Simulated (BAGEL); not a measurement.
# Si2NH6Cl (SMILES N[SiH]([SiH3])Cl), step by step

Aim: a single-point energy (HF/def2-SVP), then a single-point energy (NEVPT2(2,2)/def2-SVP) of Si2NH6Cl. 

Program for the calculation: BAGEL 1.2.2.

1 further run of the same task is left out (set aside as unsound or not needed).

## Step 1: Starting point

Si2NH6Cl has 10 atoms, charge 0, and is taken as a singlet. SMILES: `N[SiH]([SiH3])Cl`. Geometry: relaxed at PBE0-D4/def2-TZVP. This is one conformer, not always the lowest.

Bond lengths: N1–Si2 1.706 Å, Si2–Si3 2.336 Å, Si2–Cl4 2.083 Å, N1–H5 1.008 Å, N1–H6 1.008 Å, Si2–H7 1.482 Å, Si3–H8 1.486 Å, Si3–H9 1.489 Å, Si3–H10 1.488 Å. Some angles: N1–Si2–Si3 109.4°, N1–Si2–Cl4 114.5°, Si3–Si2–Cl4 106.1°, N1–Si2–H7 107.1°, Si3–Si2–H7 114.7°, Cl4–Si2–H7 105.1°, Si2–N1–H5 120.5°, Si2–N1–H6 120.3°, Si2–Si3–H8 110.2°, Si2–Si3–H9 108.8°.

## Step 2: A single-point energy at HF/def2-SVP (density fitting with svp-jkfit) (run 1)

input.json

```json
{ "bagel" : [

{
  "title" : "molecule",
  "basis" : "svp",
  "df_basis" : "svp-jkfit",
  "angstrom" : false,
  "geometry" : [
    { "atom" : "N", "xyz" : [ -0.94560383,  3.09984437, -0.90065670 ] },
    { "atom" : "Si", "xyz" : [ -0.16761871,  0.04610932, -1.57735440 ] },
    { "atom" : "Si", "xyz" : [  1.28123431, -1.94792969,  2.08550175 ] },
    { "atom" : "Cl", "xyz" : [ -3.15508674, -2.14635093, -2.90715467 ] },
    { "atom" : "H", "xyz" : [ -2.01594471,  3.50972597,  0.61962797 ] },
    { "atom" : "H", "xyz" : [ -1.24266878,  4.35065410, -2.30642396 ] },
    { "atom" : "H", "xyz" : [  1.68015550,  0.11338357, -3.68156444 ] },
    { "atom" : "H", "xyz" : [  1.64821913, -4.69143408,  1.61590481 ] },
    { "atom" : "H", "xyz" : [ -0.63513695, -1.61344817,  4.11865809 ] },
    { "atom" : "H", "xyz" : [  3.70934341, -0.81749552,  2.93928001 ] }
  ]
},
{ "title" : "hf" },
{ "title" : "print", "file" : "orbitals.molden", "orbitals" : true }

]}
```

Started as:

```
$ BAGEL_NUM_THREADS=1 BAGEL input.json > input.out
```

The program printed:

```text
* using 1 threads per process

  ===============================================================
  ===============================================================

  *** Geometry ***

  { "atom" : "N", "xyz" : [     -0.945604,      3.099844,     -0.900657 ] },
  { "atom" : "Si", "xyz" : [     -0.167619,      0.046109,     -1.577354 ] },
  { "atom" : "Si", "xyz" : [      1.281234,     -1.947930,      2.085502 ] },
  { "atom" : "Cl", "xyz" : [     -3.155087,     -2.146351,     -2.907155 ] },
  { "atom" : "H", "xyz" : [     -2.015945,      3.509726,      0.619628 ] },
  { "atom" : "H", "xyz" : [     -1.242669,      4.350654,     -2.306424 ] },
  { "atom" : "H", "xyz" : [      1.680155,      0.113384,     -3.681564 ] },
  { "atom" : "H", "xyz" : [      1.648219,     -4.691434,      1.615905 ] },
  { "atom" : "H", "xyz" : [     -0.635137,     -1.613448,      4.118658 ] },
  { "atom" : "H", "xyz" : [      3.709343,     -0.817496,      2.939280 ] },

  Number of auxiliary basis functions:      569

  Since a DF basis is specified, we compute 2- and 3-index integrals:
    o Being stored without compression. Storage requirement is 0.044 GB

  Number of basis functions:       98
  Number of electrons      :       58

    * METHOD: MOLECULE                             0.37

  *** RHF ***

  === Nuclear Repulsion ===
   274.2868991267

      * DIIS with orbital gradients will be used.

  === RHF iteration (svp) ===
      0      -1094.85756023          0.01394185           0.13
      1      -1094.97496753          0.00779930           0.16
      2      -1095.01197791          0.00117755           0.12
      3      -1095.01349604          0.00021730           0.12
      4      -1095.01355253          0.00005660           0.11
      5      -1095.01355662          0.00001140           0.11
      6      -1095.01355686          0.00000330           0.13
      7      -1095.01355688          0.00000090           0.12
      8      -1095.01355688          0.00000025           0.12
      9      -1095.01355688          0.00000008           0.12
     10      -1095.01355688          0.00000003           0.16
     11      -1095.01355688          0.00000001           0.14
    * SCF iteration converged.

    * Permanent dipole moment:
           (   -0.119478,    -0.784860,    -0.218868) a.u.

    * METHOD: HF                                   1.85

    * METHOD: PRINT                                0.04

  ===============================================================
```

Wall time 2.7 s (1 thread of AMD EPYC 7R43 (Zen 3), shared host); peak memory 0.17 GiB.

## Step 3: A single-point energy at NEVPT2(2,2)/def2-SVP (density fitting with svp-jkfit) (run 2)

input.json

```json
{ "bagel": [

{
  "title": "molecule",
  "basis": "svp",
  "df_basis": "svp-jkfit",
  "geometry": [
    { "atom": "N", "xyz": [ -0.94560383,  3.09984437, -0.90065670 ] },
    { "atom": "Si", "xyz": [ -0.16761871,  0.04610932, -1.57735440 ] },
    { "atom": "Si", "xyz": [  1.28123431, -1.94792969,  2.08550175 ] },
    { "atom": "Cl", "xyz": [ -3.15508674, -2.14635093, -2.90715467 ] },
    { "atom": "H", "xyz": [ -2.01594471,  3.50972597,  0.61962797 ] },
    { "atom": "H", "xyz": [ -1.24266878,  4.35065410, -2.30642396 ] },
    { "atom": "H", "xyz": [  1.68015550,  0.11338357, -3.68156444 ] },
    { "atom": "H", "xyz": [  1.64821913, -4.69143408,  1.61590481 ] },
    { "atom": "H", "xyz": [ -0.63513695, -1.61344817,  4.11865809 ] },
    { "atom": "H", "xyz": [  3.70934341, -0.81749552,  2.93928001 ] }
  ]
},
{
  "title": "hf"
},
{
  "title": "nevpt2",
  "nstate": 1,
  "nact": 2,
  "nclosed": 28,
  "active": [17, 30],
  "maxiter": 200,
  "natocc": true,
  "ncore": 16
},
{
  "title": "print",
  "file": "orbitals.molden",
  "orbitals": true
}

]}
```

Started as:

```
$ BAGEL_NUM_THREADS=1 BAGEL input.json > input.out
```

The program printed:

```text
* using 1 threads per process

  ===============================================================
  ===============================================================

  *** Geometry ***

  { "atom" : "N", "xyz" : [     -0.945604,      3.099844,     -0.900657 ] },
  { "atom" : "Si", "xyz" : [     -0.167619,      0.046109,     -1.577354 ] },
  { "atom" : "Si", "xyz" : [      1.281234,     -1.947930,      2.085502 ] },
[... 6 lines of this table left out ...]
  { "atom" : "H", "xyz" : [      3.709343,     -0.817496,      2.939280 ] },

  Number of auxiliary basis functions:      569

  Since a DF basis is specified, we compute 2- and 3-index integrals:
    o Being stored without compression. Storage requirement is 0.044 GB

  Number of basis functions:       98
  Number of electrons      :       58

    * METHOD: MOLECULE                             0.38

  *** RHF ***

[... 11 lines left out ...]
    * SCF iteration converged.
[... 1 line left out ...]
    * Permanent dipole moment:
[... 22 lines left out ...]
      0  0     -1095.01360773     1.38e-05      0.03

      1  0     -1095.01537302     2.20e-04      0.50
[... 35 lines of this table left out ...]
     19  0     -1095.02760381     9.37e-09      0.71

    * Second-order optimization converged. *

     guess   0:   closed 1.                   open ..

  === FCI iteration ===

      0  0     -1095.01338718     8.10e-02      0.00
      1  0     -1095.02760146     7.92e-04      0.00
      2  0 *   -1095.02760381     5.58e-16      0.00

     * ci vector, state   0, <S^2> = 0.0000
       2.     0.9961678030
       .2    -0.0874626107

  === DF-NEVPT2 calculation ===

    * 3-index integral transformation done
    * assembly done

      NEVPT2 correlation energy:   -0.4826550476      0.23

          (+0)     -0.4021020158
          (+0)'    -0.0319624111
          (+1)     -0.0074584160
          (+1)'    -0.0000000000
          (+2)     -0.0002671115
          (-1)     -0.0350561497
          (-1)'     0.0000000000
          (-2)     -0.0058089435

      NEVPT2 total energy:       -1095.5102588580

    * METHOD: NEVPT2                              15.69

    * METHOD: PRINT                                0.04

  ===============================================================
```

Run time: 19 s. Hardware: 1 thread of AMD EPYC 7R43 (Zen 3), shared host; peak memory 0.17 GiB.

## Step 4: Outcome

| quantity | value |
| --- | --- |
| run 1, HF/def2-SVP: total energy | -1095.01356 Eh |
| run 1, HF/def2-SVP: dipole moment | 2.09 D |
| run 1, HF/def2-SVP: HOMO energy | -10.74 eV |
| run 1, HF/def2-SVP: LUMO energy | 3.45 eV |
| run 1, HF/def2-SVP: HOMO–LUMO gap | 14.19 eV |
| run 2, NEVPT2(2,2)/def2-SVP: total energy | -1095.51026 Eh |
